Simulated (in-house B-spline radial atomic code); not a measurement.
# Cf⁴⁺: ionisation energy by several methods

An exercise on one series of results from a longer session: the logs are not shown, and one member is left open.

Method: scalar-relativistic (X2C), several functionals, spin-polarised, exact exchange averaged over the configuration; spherical all-electron atom at the radial basis limit. Code: in-house B-spline radial atomic code version 1.

### Starting point

| Property | Result |
| --- | --- |
| element | californium (Z = 98) |
| charge | +4 |
| electrons | 94 |
| configuration | [Rn] 5f8 |
| nucleus | Fermi, rms radius 5.843 fm |

The outer shells:

[Rn] 5f8
```
[Rn] core
5f [↑↓][↑ ][↑ ][↑ ][↑ ][↑ ][↑ ]
```

Where spins are not typed, each open shell is filled with up spins first.

The first run:

The run's settings:

```ini
Z = 98
electrons = 94.0
configuration = [Rn] 5f8
hamiltonian = x2c
method = r2scan0
spin_polarised = True
nucleus = fermi
rms_radius = 5.843482606682491
mass_number = 251
atomic_mass = 251.079587171
speed_of_light = 137.035999084
exact_exchange = averaged over the configuration
```

Command:

```sh
$ python run_scf.py task.json out
```

The settings of every run stand in task.json; they run in order.

Steps of the session up to this table: r2SCAN0, a global hybrid; M06-2X, a global hybrid; HSE06, a range-separated hybrid; ωB97X, a range-separated hybrid; PBE0, a global hybrid.

One of the session's tables, all rows but one given; the rest of the session is left out.

| method | ΔSCF (eV) |
| --- | --- |
| r2SCAN0 | 53.437 |
| M06-2X | 54.184 |
| PBE0 | ? |
| HSE06 | 54.100 |
| ωB97X | 54.016 |

Q: Estimate the row for PBE0 from the others.

As computed: ΔSCF (eV): 54.182. In the column «ΔSCF (eV)» it lies between HSE06 (54.100) and M06-2X (54.184).

Run times: 5 timed runs behind this took 1.5 to 13 s of wall time each (median 5.3 s), on one thread (processor not recorded).
